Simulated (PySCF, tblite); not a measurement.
# C₃H₇BrO₂Si: geometry, infrared bands and NMR shifts

What infrared bands and NMR shifts should C₃H₇BrO₂Si (`CO[SiH2]O/C=C\Br`) show?

The runs use tblite 0.8.0 and PySCF 2.14.0, with density-fitted response routines of our own; the level of theory stands in each step. All values are computed, except where a source is named. Atoms count from 0, in the outputs and in this text.

### Step 1. The starting structure

14 atoms, charge 0, multiplicity 1; geometry from: force field or distance geometry start.

Bonds of the start (Å): C0–O1 1.40, O1–Si2 1.75, Si2–O3 1.73, O3–C4 1.39, C4–C5 1.32, C5–Br6 1.91, C0–H7 1.13, C0–H8 1.11, C0–H9 1.10, Si2–H10 1.46, Si2–H11 1.48, C4–H12 1.09, C5–H13 1.11.

### Step 2. Relaxing the molecule with GFN2-xTB

Job settings and geometry (Å):

```
{"job": {"kind": "relax", "xc": "GFN2-xTB", "basis": "xTB"}, "charge": 0, "multiplicity": 1}
C     -2.646600    -0.004800     0.455400
O     -1.963500    -0.969300    -0.286700
Si    -0.280400    -0.809500     0.158300
O      0.579300     0.060300    -1.059500
C      1.670500     0.873700    -0.801900
C      2.805700     0.439300    -0.292500
Br     3.079200    -1.391900     0.186300
H     -2.769300     0.921500    -0.179600
H     -3.673300    -0.312500     0.735600
H     -2.080200     0.305000     1.351200
H      0.263100    -2.153800     0.318100
H     -0.208500    -0.019200     1.405400
H      1.572000     1.925300    -1.051400
H      3.651200     1.135400    -0.121000
```

Launch:

```bash
OMP_NUM_THREADS=1 python probes_run.py task.json out
```

One launch serves the whole session: the jobs run in the order shown.

Output:

```text
step      E/eV     max force
  0    -652.29940    3.213
  1    -652.59258    2.183
  2    -652.76362    1.526
  3    -652.83465    0.901
  4    -652.90582    0.641
  5    -652.95008    0.663
  6    -653.00669    1.040
  7    -653.05532    0.909
  8    -653.08992    0.537
  9    -653.11117    0.365
 10    -653.13014    0.384
 11    -653.15194    0.429
 12    -653.17928    0.400
 13    -653.20355    0.292
 14    -653.21897    0.274
 15    -653.23169    0.321
 16    -653.24685    0.332
 17    -653.25783    0.222
 18    -653.26524    0.193
 19    -653.27228    0.248
 20    -653.28070    0.255
 21    -653.29113    0.258
 22    -653.29993    0.160
 23    -653.30515    0.172
 24    -653.30907    0.205
 25    -653.31391    0.205
 26    -653.31904    0.179
 27    -653.32350    0.151
 28    -653.32735    0.179
 29    -653.33196    0.194
 30    -653.33865    0.233
 31    -653.34726    0.163
 32    -653.35200    0.166
 33    -653.35571    0.165
 34    -653.35969    0.151
 35    -653.36488    0.144
 36    -653.36922    0.127
 37    -653.37175    0.157
 38    -653.37296    0.143
 39    -653.37452    0.112
 40    -653.37548    0.066
 41    -653.37661    0.079
 42    -653.37719    0.092
 43    -653.37824    0.084
 44    -653.37902    0.061
 45    -653.37968    0.043
 46    -653.38003    0.039
 47    -653.38032    0.038
 48    -653.38053    0.037
 49    -653.38066    0.026
 50    -653.38073    0.024
 51    -653.38080    0.021
 52    -653.38088    0.025
 53    -653.38097    0.027
 54    -653.38105    0.026
 55    -653.38114    0.029
 56    -653.38125    0.029
 57    -653.38139    0.043
 58    -653.38153    0.045
 59    -653.38165    0.031
 60    -653.38177    0.035
 61    -653.38190    0.037
 62    -653.38205    0.037
 63    -653.38222    0.037
 64    -653.38237    0.025
 65    -653.38251    0.030
 66    -653.38266    0.036
 67    -653.38283    0.042
 68    -653.38301    0.039
 69    -653.38322    0.042
 70    -653.38351    0.048
 71    -653.38387    0.049
 72    -653.38426    0.048
 73    -653.38457    0.041
 74    -653.38476    0.039
 75    -653.38497    0.034
 76    -653.38534    0.048
 77    -653.38550    0.099
 78    -653.38637    0.066
 79    -653.38677    0.059
 80    -653.38714    0.044
 81    -653.38736    0.051
 82    -653.38773    0.053
 83    -653.38853    0.049
 84    -653.38886    0.041
 85    -653.38907    0.034
 86    -653.38921    0.024
 87    -653.38933    0.017
 88    -653.38942    0.016
 89    -653.38947    0.012
 90    -653.38949    0.011
 91    -653.38952    0.011
 92    -653.38954    0.007
```

The steps of the relaxation: (not every step is listed)

| step | energy from step 0 (eV) | largest force (eV/Å) |
| --- | --- | --- |
| 0 | 0.0000 | 3.2126 |
| 1 | -0.2932 | 2.1828 |
| 2 | -0.4642 | 1.5258 |
| 3 | -0.5353 | 0.9009 |
| 4 | -0.6064 | 0.6409 |
| 5 | -0.6507 | 0.6631 |
| 6 | -0.7073 | 1.0404 |
| 7 | -0.7559 | 0.9086 |
| 8 | -0.7905 | 0.5375 |
| 15 | -0.9323 | 0.3206 |
| 22 | -1.0005 | 0.1604 |
| 29 | -1.0326 | 0.1944 |
| 36 | -1.0698 | 0.1266 |
| 43 | -1.0788 | 0.0842 |
| 50 | -1.0813 | 0.0241 |
| 57 | -1.0820 | 0.0426 |
| 64 | -1.0830 | 0.0254 |
| 71 | -1.0845 | 0.0495 |
| 78 | -1.0870 | 0.0662 |
| 85 | -1.0897 | 0.0336 |
| 87 | -1.0899 | 0.0171 |
| 88 | -1.0900 | 0.0157 |
| 89 | -1.0901 | 0.0124 |
| 90 | -1.0901 | 0.0108 |
| 91 | -1.0901 | 0.0108 |
| 92 | -1.0901 | 0.0075 |

Distances of close pairs at the start and the end, largest changes first:

| bond | before (Å) | after (Å) | change (Å) |
| --- | --- | --- | --- |
| O1–Si2 | 1.748 | 1.610 | -0.138 |
| Si2–O3 | 1.726 | 1.646 | -0.080 |
| O3–C4 | 1.385 | 1.324 | -0.061 |
| C0–H7 | 1.130 | 1.092 | -0.038 |
| C5–H13 | 1.109 | 1.075 | -0.034 |
| C5–Br6 | 1.912 | 1.887 | -0.025 |
| Si2–H11 | 1.478 | 1.461 | -0.018 |
| C0–H8 | 1.108 | 1.090 | -0.017 |

The final coordinates are the input of the step that follows.

### Step 3. Infrared spectrum with GFN2-xTB

Job settings and geometry (Å):

```
{"job": {"kind": "ir", "xc": "GFN2-xTB", "basis": "xTB"}, "charge": 0, "multiplicity": 1}
C     -2.718025     0.079422     0.413363
O     -1.738155    -0.880642     0.155806
Si    -0.150894    -0.849357     0.422837
O      0.409345     0.418415    -0.465087
C      1.602239     0.895318    -0.785393
C      2.805256     0.445013    -0.454545
Br     3.121870    -1.072851     0.620793
H     -2.478517     1.023181    -0.080939
H     -3.666888    -0.297292     0.030221
H     -2.808537     0.256494     1.487837
H      0.192469    -2.136346    -0.146833
H      0.179612    -0.592750     1.822142
H      1.545076     1.780678    -1.414498
H      3.704471     0.930244    -0.787796
```

Output:

```text
mode    cm-1     km/mol
  1      53.6      1.20
  2      74.6      0.62
  3      85.6      3.60
  4      94.0      3.12
  5     105.7      3.27
  6     185.4      3.35
  7     221.4      8.66
  8     300.5     15.10
  9     398.6      1.59
 10     546.8     12.25
 11     572.9    140.84
 12     674.9     85.41
 13     696.6      7.50
 14     727.3     11.41
 15     743.6      6.42
 16     756.8    123.13
 17     778.9     36.82
 18     834.4    432.29
 19     838.5      5.41
 20    1121.4    199.68
 21    1129.8      1.67
 22    1140.4     21.52
 23    1175.6    242.53
 24    1258.3    172.14
 25    1292.8     34.35
 26    1412.1      0.66
 27    1481.8      4.59
 28    1485.1      2.56
 29    1674.4    146.62
 30    2277.9    222.02
 31    2392.8    157.87
 32    2948.6     40.41
 33    2962.6     33.76
 34    2989.8     31.35
 35    2992.3     12.19
 36    3124.9      8.90
```

The strongest bands and the atoms that carry them (share of the mass-weighted mode):

| cm⁻¹ | km/mol | atoms |
| --- | --- | --- |
| 573 | 140.8 | H10 44 %, H11 26 %, Si2 18 % |
| 834 | 432.3 | H10 35 %, Si2 25 %, H11 25 % |
| 1121 | 199.7 | H13 49 %, O3 27 % |
| 1176 | 242.5 | O1 54 %, C0 28 % |
| 1258 | 172.1 | H13 40 %, C4 23 %, O3 22 %, C5 13 % |
| 1674 | 146.6 | C4 58 %, C5 37 % |
| 2278 | 222.0 | H11 96 % |
| 2393 | 157.9 | H10 96 % |

### Step 4. Shielding tensors: PBE0/pcSseg-1

The job, as its differences from that of step 3:

```diff
@@ -1,2 +1,2 @@
-{"job": {"kind": "ir", "xc": "GFN2-xTB", "basis": "xTB"}, "charge": 0, "multiplicity": 1}
+{"job": {"kind": "nmr", "xc": "PBE0", "basis": "pcSseg-1"}, "charge": 0, "multiplicity": 1}
 C     -2.718025     0.079422     0.413363
```

With the program's defaults for keys left out, this is: GIAO PBE0/pcSseg-1 NMR shielding, non-relativistic, gas phase.

Output:

```text
coarse grid: 56952 points
cycle   1  E = -3131.4865612434  dE = -1.674e-01  |g| = 1.083e+00  |ddm| = 3.501e+00
cycle   2  E = -3131.2934027132  dE =  1.932e-01  |g| = 1.369e+00  |ddm| = 1.655e+00
cycle   3  E = -3131.6043376381  dE = -3.109e-01  |g| = 2.734e-01  |ddm| = 1.306e+00
cycle   4  E = -3131.6163275264  dE = -1.199e-02  |g| = 9.333e-02  |ddm| = 2.438e-01
cycle   5  E = -3131.6179718936  dE = -1.644e-03  |g| = 3.325e-02  |ddm| = 9.145e-02
cycle   6  E = -3131.6182120145  dE = -2.401e-04  |g| = 6.163e-03  |ddm| = 2.669e-02
cycle   7  E = -3131.6182167414  dE = -4.727e-06  |g| = 2.270e-03  |ddm| = 6.019e-03
final grid: 118648 points
cycle   8  E = -3131.6182633624  dE =  1.225e-06  |g| = 3.448e-03  |ddm| = 4.384e-03
cycle   9  E = -3131.6182603729  dE =  2.989e-06  |g| = 5.292e-03  |ddm| = 6.293e-03
cycle  10  E = -3131.6182656851  dE = -5.312e-06  |g| = 1.642e-04  |ddm| = 3.692e-03
cycle  11  E = -3131.6182656912  dE = -6.123e-09  |g| = 4.087e-05  |ddm| = 1.778e-04
cycle  12  E = -3131.6182656914  dE = -2.597e-10  |g| = 6.891e-06  |ddm| = 2.851e-05
converged SCF energy = -3131.6182656914

GIAO shielding tensors (ppm)
atom      isotropic    diamagn.    paramagn.     s11        s22        s33       span
  0 C      134.557     242.953    -108.396    107.228    111.675    184.768     77.540
  1 O      302.830     396.314     -93.483    228.834    314.963    364.693    135.858
  2 Si     390.350     880.567    -490.216    372.955    388.031    410.064     37.109
  3 O      208.700     400.281    -191.581    149.645    191.288    285.166    135.521
  4 C       34.909     243.588    -208.679    -71.261     72.905    103.082    174.343
  5 C       87.363     253.199    -165.836     15.085    117.548    129.456    114.371
  6 Br    2281.072    3124.608    -843.536   1757.997   2201.982   2883.237   1125.240
  7 H       27.743      29.775      -2.033     22.827     26.563     33.837     11.009
  8 H       27.744      27.085       0.660     23.447     25.523     34.263     10.817
  9 H       27.973      28.326      -0.353     23.960     25.727     34.233     10.273
 10 H       26.397      30.400      -4.003     20.589     28.063     30.539      9.951
 11 H       26.143      30.456      -4.314     21.272     27.476     29.679      8.407
 12 H       24.898      28.032      -3.134     20.985     25.368     28.340      7.355
 13 H       26.627      28.522      -1.895     21.159     26.277     32.446     11.287
```

It took 35 s on 1 thread of Intel Xeon Platinum 8488C, shared host; peak memory 0.79 GiB.

The references, computed at this level on geometries of the same kind, shield at (ppm): ¹H TMS 31.72, ¹³C TMS 186.9, ²⁹Si TMS 349.2, ¹⁷O H2O 336.1, ⁷⁹Br HBr 2622. Their shielding less the atom's gives the shift. The references are single molecules in the gas phase, so shifts against H2O, NH3, PH3, H3PO4 or CFCl3 are not on the usual liquid scales and can be off by tens of ppm. Atoms listed in one row are averaged.

| atoms | environment | σ (ppm) | δ (ppm) | δ scaled to CDCl3 |
| --- | --- | --- | --- | --- |
| C4 | alkene carbon bearing oxygen | 34.9 | 152.0 | 146.5 |
| C5 | β carbon of an enol-ether or enamine type C=C | 87.4 | 99.6 | 80.4 |
| C0 | methyl carbon bonded to O | 134.6 | 52.4 | 49.2 |
| H12 | hydrogen on an alkene carbon bearing oxygen | 24.90 | 6.82 | 6.53 |
| H10, H11 | hydrogen on a silicon bonded to 2 O | 26.27 | 5.45 | – |
| H13 | hydrogen on a β carbon of an enol-ether or enamine type C=C | 26.63 | 5.09 | 4.90 |
| H7, H8, H9 | hydrogen on a methyl carbon bonded to O | 27.82 | 3.90 | 3.78 |
| O3 | oxygen bonded to C, Si | 208.7 | 127.4 | – |
| O1 | oxygen bonded to C, Si | 302.8 | 33.2 | – |
| Si2 | silicon bonded to 2 O, 2 H | 390.4 | -41.2 | – |
| Br6 | bromine bonded to C | 2281 | 341 | – |

The scaled column applies a straight-line fit of computed shieldings to shifts measured in CDCl3, with any fitted terms for Cl, Br or S neighbours (root-mean-square error 0.16 ppm for H, 1.9 ppm for C).

Charges from the same density, by scheme (e):

| atoms | Mulliken | IAO | Hirshfeld | ESP fit |
| --- | --- | --- | --- | --- |
| C0 | 0.00 | -0.20 | -0.03 | -0.10 |
| O1 | -0.62 | -0.64 | -0.23 | -0.45 |
| Si2 | 0.95 | 1.18 | 0.41 | 0.84 |
| O3 | -0.59 | -0.57 | -0.19 | -0.30 |
| C4 | 0.27 | 0.08 | 0.03 | 0.12 |
| C5 | -0.22 | -0.33 | -0.10 | -0.47 |
| Br6 | -0.12 | 0.03 | 0.02 | 0.00 |

Mayer bond orders: C0–O1 0.88, O1–Si2 1.04, Si2–O3 0.84, O3–C4 1.04, C4–C5 1.79, C5–Br6 1.02.

### Step 5. Results

```
                                                              quantity                       value
                             strongest single infrared mode (GFN2-xTB)        834 cm⁻¹, 432 km/mol
                                          zero-point energy (GFN2-xTB)               59.4 kcal/mol
                                ¹³C shifts against TMS (PBE0/pcSseg-1)       152.0, 99.6, 52.4 ppm
¹H shifts against TMS (PBE0/pcSseg-1, means over atoms taken as alike)  6.82, 5.45, 5.09, 3.90 ppm
                                ¹⁷O shifts against H2O (PBE0/pcSseg-1)             127.4, 33.2 ppm
                               ²⁹Si shifts against TMS (PBE0/pcSseg-1)                   -41.2 ppm
                               ⁷⁹Br shifts against HBr (PBE0/pcSseg-1)                     341 ppm
```

Over 92 steps the energy fell by 1.090 eV; of the close pairs, O1–Si2 changed most, 1.748 to 1.610 Å. All 36 modes are real, so the xTB geometry is a minimum. The strongest single mode, at 834 cm⁻¹, has its largest shares on H10, Si2 and H11 (the list is cut at 3 atoms). GFN2-xTB is a fitted tight-binding method: band positions and strengths are rough. Its intensities can rank the bands wrongly. C5 stands next to heavy halogen, whose spin-orbit shielding this run leaves out, so the computed shift lies too far downfield, most of all for carbon beside Br or I. The most deshielded carbon is C4 (alkene carbon bearing oxygen), at 152.0 ppm: an sp2 carbon further deshielded by the attached heteroatom. H12 (hydrogen on an alkene carbon bearing oxygen) lies farthest downfield among hydrogen, at 6.82 ppm; olefinic region. At PBE0/pcSseg-1: The widest tensor belongs to Br6: span 1125 ppm, with a paramagnetic part of -844 ppm. Spin-orbit coupling is left out, which matters for shieldings and couplings at and beside the heavy atoms.
